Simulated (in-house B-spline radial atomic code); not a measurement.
# Ts³⁰⁺: excited configurations

How much energy does it take to promote electrons of Ts³⁰⁺ to other shells? Each configuration is solved by itself and compared with the reference.

Method: Dirac-Hartree-Fock, average of configuration, Fermi nucleus, basis-set limit. Code: in-house B-spline radial atomic code version 1.

### Step 1. The system

- element: tennessine (Z = 117)
- charge: +30
- electrons: 87
- configuration: [Xe] 4f14 5d10 5f7 6s2
- Hamiltonian: Dirac-Coulomb
- nucleus: Fermi, rms radius 6.129 fm

Outer shells as boxes (Hund's rule):

[Xe] 4f14 5d10 5f7 6s2
```
[Xe] core
4f [↑↓][↑↓][↑↓][↑↓][↑↓][↑↓][↑↓]
5d [↑↓][↑↓][↑↓][↑↓][↑↓]
5f [↑ ][↑ ][↑ ][↑ ][↑ ][↑ ][↑ ]
6s [↑↓]
```

The boxes draw the filling by Hund's rule, which heavy ions in jj coupling don't follow; these runs average over all states of the configuration.

The configuration is taken from the isoelectronic series, and need not be the lowest at this charge.

Input settings:

```ini
Z = 117
electrons = 87.0
configuration = [Xe] 4f14 5d10 5f7 6s2
hamiltonian = dirac
method = hf
spin_polarised = False
nucleus = fermi
rms_radius = 6.128898200322215
mass_number = 294
atomic_mass = 294.21084
speed_of_light = 137.035999084
```

From the earlier run of the reference: total energy -53119.481652 hartree. Levels, eight at most:

```csv
orbital,occupation,energy (eV),<r> (bohr)
5s1/2,2,-1800.67,0.4109
5p1/2,2,-1672.37,0.4150
5p3/2,4,-1361.00,0.4913
5d3/2,4,-1166.77,0.5056
5d5/2,6,-1121.54,0.5259
5f5/2,3,-890.60,0.5521
6s1/2,2,-889.55,0.7331
5f7/2,4,-879.41,0.5615
```

### Step 2. [Xe] 4f14 5d9 5f7 6s2 7s1

The settings differ from step 1 so:

```diff
@@ -2,3 +2,3 @@
 electrons = 87.0
-configuration = [Xe] 4f14 5d10 5f7 6s2
+configuration = [Xe] 4f14 5d9 5f7 6s2 7s1
 hamiltonian = dirac
```

From the run's result record (rounded, not every field):

```text
{
  "status": "converged",
  "scf [iteration, energy, orbital gradient]": [
    [1, -53003.4596815, 5.5],
    [2, -53088.6016253, 1.24],
    [3, -53096.975231, 0.393],
    [4, -53097.815107, 0.135],
    [5, -53097.9017785, 0.0462],
    [6, -53097.9140965, 0.00391],
    [7, -53097.9141411, 2.15e-05],
    [8, -53097.9141411, 3.3e-06],
    [9, -53097.9141411, 6.4e-08]
  ],
  "energy [hartree]": {"total": -53097.9141411, "kinetic": 80229.2746932, "nuclear": -148443.016326, "coulomb": 15812.2432152, "exact_exchange": -696.415723311},
  "breit [hartree]": {"gaunt": 105.7265, "retardation": -10.47898, "frequency_dependence": -3.07842},
  "qed [hartree]": {"uehling": -43.69012, "wichmann_kroll": 2.813858},
  "recoil [hartree]": 0.04424468,
  "orbitals [hartree, bohr; first row names the columns]": [
    ["name", "occ", "eps", "<r>"],
    ["1s1/2", 2.0, -8019.1604, 0.0089871],
    ["2s1/2", 2.0, -1700.7818, 0.036793],
    ["2p1/2", 2.0, -1662.9188, 0.028064],
    ["2p3/2", 4.0, -1147.2131, 0.04239],
    ["3s1/2", 2.0, -487.71784, 0.098331],
    ["3p1/2", 2.0, -468.27296, 0.090377],
    ["3p3/2", 4.0, -341.67752, 0.1158],
    ["3d3/2", 4.0, -310.51412, 0.098552],
    ["3d5/2", 6.0, -290.31939, 0.10526],
    ["4s1/2", 2.0, -166.25973, 0.21088],
    ["4p1/2", 2.0, -156.40069, 0.20587],
    ["4p3/2", 4.0, -119.27473, 0.25043],
    ["4d3/2", 4.0, -103.80781, 0.24147],
    ["4d5/2", 6.0, -98.08368, 0.25296],
    ["5s1/2", 2.0, -66.880157, 0.40994],
    ["5p1/2", 2.0, -62.13184, 0.41395],
    ["5p3/2", 4.0, -50.608641, 0.48969],
    ["4f5/2", 6.0, -77.955276, 0.23149],
    ["4f7/2", 8.0, -76.259232, 0.23677],
    ["5d3/2", 3.6, -43.51139, 0.5032],
    ["5d5/2", 5.4, -41.834507, 0.52311],
    ["5f5/2", 3.0, -33.293804, 0.54809],
    ["5f7/2", 4.0, -32.87496, 0.5572],
    ["6s1/2", 2.0, -33.129012, 0.7282],
    ["7s1/2", 1.0, -20.244085, 1.1706]
  ],
  "sum_r [bohr^k]": {"-1": 1270.174, "1": 24.52839, "2": 11.97308},
  "energy_minus_base [hartree]": 21.5675112
}
```

Wall time 1.2 s (1 thread, shared host).

energy_minus_base is the energy less that of the reference run.

### Step 3. [Xe] 4f14 5d10 5f6 6s2 9p1

The settings differ from step 2 so:

```diff
@@ -2,3 +2,3 @@
 electrons = 87.0
-configuration = [Xe] 4f14 5d9 5f7 6s2 7s1
+configuration = [Xe] 4f14 5d10 5f6 6s2 9p1
 hamiltonian = dirac
```

From the record:

```text
{
  "status": "converged",
  "scf [iteration, energy, orbital gradient]": [
    [1, -53001.9825826, 5.27],
    [2, -53087.4063297, 1.13],
    [3, -53095.363762, 0.361],
    [4, -53096.1775374, 0.123],
    [5, -53096.2637895, 0.0429],
    [6, -53096.2755871, 0.00421],
    [7, -53096.2756408, 5.73e-05],
    [8, -53096.2756408, 1.96e-06],
    [9, -53096.2756408, 1.46e-07]
  ],
  "energy [hartree]": {"total": -53096.2756408, "kinetic": 80222.3796618, "nuclear": -148401.654928, "coulomb": 15780.7592702, "exact_exchange": -697.759644718},
  "breit [hartree]": {"gaunt": 105.7517, "retardation": -10.48321, "frequency_dependence": -3.08006},
  "qed [hartree]": {"uehling": -43.678, "wichmann_kroll": 2.813175},
  "recoil [hartree]": 0.04422813,
  "orbitals [hartree, bohr; first row names the columns]": [
    ["name", "occ", "eps", "<r>"],
    ["1s1/2", 2.0, -8019.4404, 0.0089871],
    ["2s1/2", 2.0, -1701.0711, 0.036794],
    ["2p1/2", 2.0, -1663.2058, 0.028064],
    ["2p3/2", 4.0, -1147.5191, 0.042391],
    ["3s1/2", 2.0, -488.09416, 0.098337],
    ["3p1/2", 2.0, -468.6468, 0.090382],
    ["3p3/2", 4.0, -342.06494, 0.1158],
    ["3d3/2", 4.0, -310.8916, 0.098553],
    ["3d5/2", 6.0, -290.70232, 0.10526],
    ["4s1/2", 2.0, -166.65224, 0.21087],
    ["4p1/2", 2.0, -156.80178, 0.20585],
    ["4p3/2", 4.0, -119.66652, 0.25041],
    ["4d3/2", 4.0, -104.20912, 0.24118],
    ["4d5/2", 6.0, -98.483893, 0.25262],
    ["5s1/2", 2.0, -67.290718, 0.41013],
    ["5p1/2", 2.0, -62.56551, 0.41407],
    ["5p3/2", 4.0, -51.047928, 0.48959],
    ["4f5/2", 6.0, -78.34552, 0.23149],
    ["4f7/2", 8.0, -76.648967, 0.23676],
    ["5d3/2", 4.0, -43.87582, 0.50338],
    ["5d5/2", 6.0, -42.195438, 0.52334],
    ["5f5/2", 2.5714, -33.718749, 0.54768],
    ["5f7/2", 3.4286, -33.29969, 0.55679],
    ["6s1/2", 2.0, -33.489323, 0.72768],
    ["9p1/2", 0.33333, -9.7004142, 2.3818],
    ["9p3/2", 0.66667, -8.9944924, 2.5698]
  ],
  "sum_r [bohr^k]": {"-1": 1269.82, "1": 25.82243, "2": 17.39786},
  "energy_minus_base [hartree]": 23.2060114
}
```

Wall time 1.4 s (1 thread, shared host).

Radial density 4πr²n(r) and radial functions P(r) = rR(r):

```csv
r (bohr),4πr²n,5f7/2,9p3/2
0.00137,129.3,0.0000,0.0040
0.00218,177.0,0.0000,0.0089
0.00346,215.8,0.0000,0.0190
0.00549,224.7,0.0001,0.0385
0.00872,198.6,0.0005,0.0722
0.0138,184.3,0.0025,0.1177
0.0220,225.0,0.0124,0.1483
0.0349,228.5,0.0535,0.0938
0.0555,203.9,0.1943,-0.0879
0.0881,243.3,0.5293,-0.1902
0.140,171.0,0.9193,0.1002
0.222,183.6,0.6038,0.2005
0.353,80.56,-0.8042,-0.3252
0.561,58.45,-1.5331,0.2180
0.890,8.271,-0.6552,-0.0604
1.41,0.1322,-0.0547,0.0336
2.25,0.1315,-0.0003,-0.1730
3.57,0.1946,0.0000,-0.4879
5.66,1.257e-05,0.0000,-0.0042
8.99,6.832e-09,0.0000,0.0001
```

Clear maxima of the radial density (full grid of the record): 0.0044, 0.028, 0.088, 0.18, 1.8, 2.8 bohr.

### Step 4. [Xe] 4f13 5d10 5f7 6s2 9f1

The settings differ from step 3 so:

```diff
@@ -2,3 +2,3 @@
 electrons = 87.0
-configuration = [Xe] 4f14 5d10 5f6 6s2 9p1
+configuration = [Xe] 4f13 5d10 5f7 6s2 9f1
 hamiltonian = dirac
```

From the record:

```text
{
  "status": "converged",
  "scf [iteration, energy, orbital gradient]": [
    [1, -52947.6133378, 5.43],
    [2, -53041.5155983, 1.16],
    [3, -53050.2092566, 0.371],
    [4, -53051.1242972, 0.13],
    [5, -53051.2241015, 0.0433],
    [6, -53051.2371755, 0.00356],
    [7, -53051.2372085, 5.55e-05],
    [8, -53051.2372085, 1.92e-06],
    [9, -53051.2372085, 8.06e-08]
  ],
  "energy [hartree]": {"total": -53051.2372085, "kinetic": 80183.3689268, "nuclear": -148225.117339, "coulomb": 15683.6538999, "exact_exchange": -693.142696487},
  "breit [hartree]": {"gaunt": 105.7139, "retardation": -10.48156, "frequency_dependence": -3.081536},
  "qed [hartree]": {"uehling": -43.68298, "wichmann_kroll": 2.813483},
  "recoil [hartree]": 0.04423455,
  "orbitals [hartree, bohr; first row names the columns]": [
    ["name", "occ", "eps", "<r>"],
    ["1s1/2", 2.0, -8020.986, 0.0089871],
    ["2s1/2", 2.0, -1702.678, 0.036795],
    ["2p1/2", 2.0, -1664.7948, 0.028065],
    ["2p3/2", 4.0, -1149.1381, 0.042393],
    ["3s1/2", 2.0, -489.75175, 0.098327],
    ["3p1/2", 2.0, -470.30048, 0.090374],
    ["3p3/2", 4.0, -343.6878, 0.11577],
    ["3d3/2", 4.0, -312.52362, 0.098522],
    ["3d5/2", 6.0, -292.33033, 0.10522],
    ["4s1/2", 2.0, -167.94136, 0.21051],
    ["4p1/2", 2.0, -158.09744, 0.20546],
    ["4p3/2", 4.0, -120.76344, 0.24973],
    ["4d3/2", 4.0, -105.31794, 0.24036],
    ["4d5/2", 6.0, -99.547224, 0.2517],
    ["5s1/2", 2.0, -67.87773, 0.40834],
    ["5p1/2", 2.0, -63.150537, 0.41207],
    ["5p3/2", 4.0, -51.485668, 0.48708],
    ["4f5/2", 5.5714, -79.604797, 0.2301],
    ["4f7/2", 7.4286, -77.889782, 0.23529],
    ["5d3/2", 4.0, -44.313795, 0.50017],
    ["5d5/2", 6.0, -42.60572, 0.52001],
    ["5f5/2", 3.0, -34.071095, 0.54296],
    ["5f7/2", 4.0, -33.641285, 0.55207],
    ["6s1/2", 2.0, -33.694358, 0.7248],
    ["9f5/2", 0.42857, -7.4813448, 2.9306],
    ["9f7/2", 0.57143, -7.4433194, 2.9463]
  ],
  "sum_r [bohr^k]": {"-1": 1268.312, "1": 26.45177, "2": 20.24657},
  "energy_minus_base [hartree]": 68.2444437
}
```

Run time: 1.5 s. Hardware: 1 thread, shared host.

### Step 5. Run with [Xe] 4f14 5d9 5f7 6s2 8s1

The settings differ from step 4 so:

```diff
@@ -2,3 +2,3 @@
 electrons = 87.0
-configuration = [Xe] 4f13 5d10 5f7 6s2 9f1
+configuration = [Xe] 4f14 5d9 5f7 6s2 8s1
 hamiltonian = dirac
```

From the record:

```text
{
  "status": "converged",
  "scf [iteration, energy, orbital gradient]": [
    [1, -52996.6730861, 5.38],
    [2, -53082.2751115, 1.24],
    [3, -53090.5747301, 0.381],
    [4, -53091.412051, 0.13],
    [5, -53091.4991661, 0.0463],
    [6, -53091.511414, 0.00388],
    [7, -53091.5114576, 2.19e-05],
    [8, -53091.5114576, 2.72e-06],
    [9, -53091.5114576, 5.24e-08]
  ],
  "energy [hartree]": {"total": -53091.5114576, "kinetic": 80219.3878005, "nuclear": -148404.006529, "coulomb": 15789.3528824, "exact_exchange": -696.245611818},
  "breit [hartree]": {"gaunt": 105.7165, "retardation": -10.47765, "frequency_dependence": -3.078706},
  "qed [hartree]": {"uehling": -43.68506, "wichmann_kroll": 2.813571},
  "recoil [hartree]": 0.04423736,
  "orbitals [hartree, bohr; first row names the columns]": [
    ["name", "occ", "eps", "<r>"],
    ["1s1/2", 2.0, -8019.4624, 0.0089871],
    ["2s1/2", 2.0, -1701.0687, 0.036793],
    ["2p1/2", 2.0, -1663.211, 0.028063],
    ["2p3/2", 4.0, -1147.5005, 0.04239],
    ["3s1/2", 2.0, -487.99438, 0.098331],
    ["3p1/2", 2.0, -468.55284, 0.090376],
    ["3p3/2", 4.0, -341.95461, 0.11579],
    ["3d3/2", 4.0, -310.79317, 0.098551],
    ["3d5/2", 6.0, -290.59773, 0.10526],
    ["4s1/2", 2.0, -166.52611, 0.21087],
    ["4p1/2", 2.0, -156.67032, 0.20586],
    ["4p3/2", 4.0, -119.54057, 0.25041],
    ["4d3/2", 4.0, -104.07518, 0.24145],
    ["4d5/2", 6.0, -98.350112, 0.25294],
    ["5s1/2", 2.0, -67.128035, 0.40992],
    ["5p1/2", 2.0, -62.383816, 0.41387],
    ["5p3/2", 4.0, -50.852615, 0.4895],
    ["4f5/2", 6.0, -78.223549, 0.23146],
    ["4f7/2", 8.0, -76.527126, 0.23674],
    ["5d3/2", 3.6, -43.755448, 0.50297],
    ["5d5/2", 5.4, -42.07644, 0.52284],
    ["5f5/2", 3.0, -33.534161, 0.54763],
    ["5f7/2", 4.0, -33.114397, 0.55671],
    ["6s1/2", 2.0, -33.332499, 0.72755],
    ["8s1/2", 1.0, -13.839443, 1.6979]
  ],
  "sum_r [bohr^k]": {"-1": 1269.841, "1": 25.04715, "2": 13.6414},
  "energy_minus_base [hartree]": 27.9701947
}
```

Run time: 1.2 s. Hardware: 1 thread, shared host.

### Step 6. Configuration [Xe] 4f14 5d9 5f7 6s2 7f1

The settings differ from step 5 so:

```diff
@@ -2,3 +2,3 @@
 electrons = 87.0
-configuration = [Xe] 4f14 5d9 5f7 6s2 8s1
+configuration = [Xe] 4f14 5d9 5f7 6s2 7f1
 hamiltonian = dirac
```

From the record:

```text
{
  "status": "converged",
  "scf [iteration, energy, orbital gradient]": [
    [1, -52996.1192703, 5.28],
    [2, -53081.8999763, 1.24],
    [3, -53090.0387305, 0.382],
    [4, -53090.8664192, 0.131],
    [5, -53090.9533326, 0.0464],
    [6, -53090.9654, 0.00381],
    [7, -53090.9654417, 6e-05],
    [8, -53090.9654417, 2.08e-06],
    [9, -53090.9654417, 1.67e-07]
  ],
  "energy [hartree]": {"total": -53090.9654417, "kinetic": 80213.9911473, "nuclear": -148403.542206, "coulomb": 15794.820435, "exact_exchange": -696.234818341},
  "breit [hartree]": {"gaunt": 105.7057, "retardation": -10.47644, "frequency_dependence": -3.078917},
  "qed [hartree]": {"uehling": -43.67821, "wichmann_kroll": 2.813179},
  "recoil [hartree]": 0.04423032,
  "orbitals [hartree, bohr; first row names the columns]": [
    ["name", "occ", "eps", "<r>"],
    ["1s1/2", 2.0, -8019.4234, 0.0089871],
    ["2s1/2", 2.0, -1701.0057, 0.036793],
    ["2p1/2", 2.0, -1663.1561, 0.028063],
    ["2p3/2", 4.0, -1147.4371, 0.042389],
    ["3s1/2", 2.0, -487.91695, 0.098332],
    ["3p1/2", 2.0, -468.47949, 0.090376],
    ["3p3/2", 4.0, -341.88044, 0.11579],
    ["3d3/2", 4.0, -310.72003, 0.098551],
    ["3d5/2", 6.0, -290.52415, 0.10526],
    ["4s1/2", 2.0, -166.45291, 0.21089],
    ["4p1/2", 2.0, -156.60038, 0.20587],
    ["4p3/2", 4.0, -119.47321, 0.25042],
    ["4d3/2", 4.0, -104.00833, 0.24146],
    ["4d5/2", 6.0, -98.283836, 0.25295],
    ["5s1/2", 2.0, -67.064567, 0.40999],
    ["5p1/2", 2.0, -62.325099, 0.4139],
    ["5p3/2", 4.0, -50.796028, 0.48956],
    ["4f5/2", 6.0, -78.156278, 0.23148],
    ["4f7/2", 8.0, -76.460198, 0.23676],
    ["5d3/2", 3.6, -43.701106, 0.50304],
    ["5d5/2", 5.4, -42.022601, 0.52294],
    ["5f5/2", 3.0, -33.483096, 0.54771],
    ["5f7/2", 4.0, -33.063655, 0.5568],
    ["6s1/2", 2.0, -33.279509, 0.72805],
    ["7f5/2", 0.42857, -13.346805, 1.5707],
    ["7f7/2", 0.57143, -13.254385, 1.5826]
  ],
  "sum_r [bohr^k]": {"-1": 1269.837, "1": 24.93006, "2": 13.24324},
  "energy_minus_base [hartree]": 28.5162105
}
```

It took 1.4 s on 1 thread, shared host.

### Step 7. The excitation energies

| net move | configuration | energy above the reference (eV) | largest <r> (bohr) |
| --- | --- | --- | --- |
| 5d → 7s | [Xe] 4f14 5d9 5f7 6s2 7s1 | 586.88 | 1.17 |
| 5f → 9p | [Xe] 4f14 5d10 5f6 6s2 9p1 | 631.47 | 2.57 |
| 5d → 8s | [Xe] 4f14 5d9 5f7 6s2 8s1 | 761.11 | 1.70 |
| 5d → 7f | [Xe] 4f14 5d9 5f7 6s2 7f1 | 775.97 | 1.58 |
| 4f → 9f | [Xe] 4f13 5d10 5f7 6s2 9f1 | 1857.03 | 2.95 |

Quantum defects of the promoted electron, δ = n − ζ/√(−2ε) with ζ = 31 and ε its orbital energy in hartree:

| promotion | δ |
| --- | --- |
| 5d → 7s | 2.128 |
| 5f → 9p | 1.785 |
| 5d → 8s | 2.108 |
| 5d → 7f | 0.988 |
| 4f → 9f | 0.974 |

**Reading.** The lowest of them is 5d → 7s at 586.88 eV and the highest 4f → 9f at 1857.03 eV. Koopmans' estimate of the ionisation threshold is 879.41 eV; 1 configuration exceeds it by over 2 % and could autoionise. Two partly filled shells share a symmetry and can mix in the average, which may lower the energy, for: 5d → 7f; 4f → 9f. These are averages over configurations, without correlation, not spectroscopic levels.
